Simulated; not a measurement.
# C2H2O (SMILES C1=CO1) at PBE-QIDH/aug-cc-pVDZ

Aim: the electronic atomisation energy of C2H2O at PBE-QIDH/aug-cc-pVDZ, from 4 runs. 

The calculation is run with an electronic-structure code.

## (1) The molecule

C2H2O: 5 atoms, total charge 0, spin state singlet. As SMILES, `C1=CO1`. The shape is that of a PBE0-D4/def2-TZVP optimisation.

Bond lengths: C1–C2 1.260 Å, C1–O3 1.481 Å, C2–O3 1.480 Å, C1–H4 1.071 Å, C2–H5 1.071 Å. Angles: C1–C2–O3 64.8°, C2–C1–O3 64.8°, C1–O3–C2 50.4°, C1–C2–H5 162.0°, O3–C2–H5 133.2°, C2–C1–H4 162.0°, O3–C1–H4 133.2°.

## (2) The energy at PBE-QIDH/aug-cc-pVDZ

File job.yaml:

```yaml
crystal:
  periodic: [false, false, false]
  atoms:
    - {symbol: C, position_ang: [-0.550820, -0.179980, -0.281690]}
    - {symbol: C, position_ang: [0.460490, 0.413850, 0.178260]}
    - {symbol: O, position_ang: [0.401180, -1.038480, 0.459010]}
    - {symbol: H, position_ang: [-1.479160, -0.375050, -0.779730]}
    - {symbol: H, position_ang: [1.168330, 1.179640, 0.424140]}
basis:
  gaussian:
    orbitals: aug-cc-pVDZ
correlation:
  frozen_orbitals: {C: 1, H: 0, O: 1}
accuracy: high
output:
  orbitals: {seedname: orbitals}
hamiltonian:
  xc: {name: PBE-QIDH}
```

On the command line:

```bash
dft run job.yaml --threads 1 --pin off --max-ram 3480MiB --events-out events.jsonl --progress --plain --runs-dir runs
```

Standard output:

```text
Warning: RAYON_NUM_THREADS=1 ignored (pool sized by the plan → 1); use --threads N
Functional definition: PBE-QIDH
  name "PBE-QIDH"
  parameter a = 3^(-1/3)
  parameter c = 1/3
  exchange = (1 - a)*pbe_x + a*exact_x
  correlation = (1 - c)*pbe_c + c*(mp2_os + mp2_ss)
1640 factors; integrals over basis functions are off by at most 2.8e-9 eV
mean field evaluation 1: about -4136.1915 eV, gradient 3.1e1 eV
mean field evaluation 2: about -4136.1912 eV, gradient 3.1e1 eV
mean field evaluation 4: about -4138.3482 eV, gradient 4.4e0 eV
mean field evaluation 8: about -4138.3888 eV, gradient 2.4e-2 eV
mean field evaluation 16: about -4138.3888 eV, gradient 6.6e-6 eV
mean field -4138.38879215 eV, -152.0829830110 hartree, gradient 3.3e-8 eV, S^2 0.000000; 0 other end points of the search recorded, 0 dependent functions left out
3 core orbitals not correlated: weight in the atoms' cores, before any rotation towards them, 1.000 or more for the frozen orbitals, at most 0.000 for the correlated occupied ones
reference -4138.38879400 eV, -152.0829830787 hartree; 8, 8 occupied and 76, 76 virtual orbitals, 1640 factors
second order -14.46992639 eV of doubles, -0.00000000 eV of singles
Total energy: -4143.21210279 eV, -152.2602364077 hartree
```

Wall time 6.3 s (1 thread of Arm Neoverse V1, shared host); peak memory 0.21 GiB.

## (3) The C atom

File run.yaml:

```yaml
crystal:
  periodic: [false, false, false]
  atoms:
    - symbol: C
      position_ang: [0.000000, 0.000000, 0.000000]
basis:
  gaussian:
    orbitals: aug-cc-pVDZ
magnetization:
  spin_polarized: true
  initial_magnetization: 2
hamiltonian:
  xc: {name: PBE-QIDH}
correlation:
  frozen_orbitals: {C: 1}
accuracy: high
```

Run the same way, it converges to -37.79146 Eh (log not shown).

## (4) The H atom, same level

File in.yaml:

```yaml
crystal:
  periodic: [false, false, false]
  atoms:
    - {symbol: H, position_ang: [0.000000, 0.000000, 0.000000]}
basis:
  gaussian:
    orbitals: aug-cc-pVDZ
magnetization:
  spin_polarized: true
  initial_magnetization: 1
hamiltonian:
  xc: {name: PBE-QIDH}
correlation:
  frozen_orbitals: {H: 0}
accuracy: high
```

Run the same way, it converges to -0.50137 Eh (log not shown).

## (5) The O atom at the same level

File input.yaml:

```yaml
crystal:
  periodic: [false, false, false]
  atoms:
    - {symbol: O, position_ang: [0.000000, 0.000000, 0.000000]}
basis:
  gaussian: {orbitals: aug-cc-pVDZ}
magnetization: {spin_polarized: true, initial_magnetization: 2}
hamiltonian: {xc: {name: PBE-QIDH}}
correlation: {frozen_orbitals: {O: 1}}
accuracy: high
```

On the command line:

```bash
dft run input.yaml --threads 1 --pin off --max-ram 3480MiB --events-out events.jsonl --progress --plain --runs-dir runs
```

Standard output, shortened:

```text
Warning: RAYON_NUM_THREADS=1 ignored (pool sized by the plan → 1); use --threads N
[... 2 set-up lines as earlier in the session ...]
[...]
200 factors; integrals over basis functions are off by at most 2.1e-9 eV
[...]
mean field -2039.21752664 eV, -74.9398618726 hartree, gradient 5.4e-9 eV, S^2 2.005632; 0 other end points of the search recorded, 0 dependent functions left out
1 core orbitals not correlated: weight in the atoms' cores, before any rotation towards them, 1.000 or more for the frozen orbitals, at most 0.000 for the correlated occupied ones
reference -2039.21752755 eV, -74.9398619062 hartree; 4, 2 occupied and 18, 20 virtual orbitals, 200 factors
second order -3.33024965 eV of doubles, -0.00000000 eV of singles
Total energy: -2040.32761077 eV, -74.9806567120 hartree
```

Wall time 0.42 s (1 thread of Arm Neoverse V1, shared host).

## (6) Outcome

Level: PBE-QIDH/aug-cc-pVDZ, 3 core orbitals frozen.

| quantity | value |
| --- | --- |
| molecule: total energy | -152.26024 Eh |
| molecule: HOMO energy (SCF part's orbitals) | -8.15 eV |
| molecule: LUMO energy (SCF part's orbitals) | 0.64 eV |
| molecule: HOMO–LUMO gap (SCF part's orbitals) | 8.79 eV |
| C atom: total energy | -37.79146 Eh |
| C atom: ⟨S²⟩ | 2.006 |
| H atom: total energy | -0.50137 Eh |
| H atom: ⟨S²⟩ | 0.750 |
| O atom: total energy | -74.98066 Eh |
| O atom: ⟨S²⟩ | 2.006 |
| electronic atomisation energy | 18.883 eV |

What this shows: Taking the molecule apart into free atoms costs 18.88 eV (435 kcal/mol), before zero-point energy and without spin-orbit coupling.
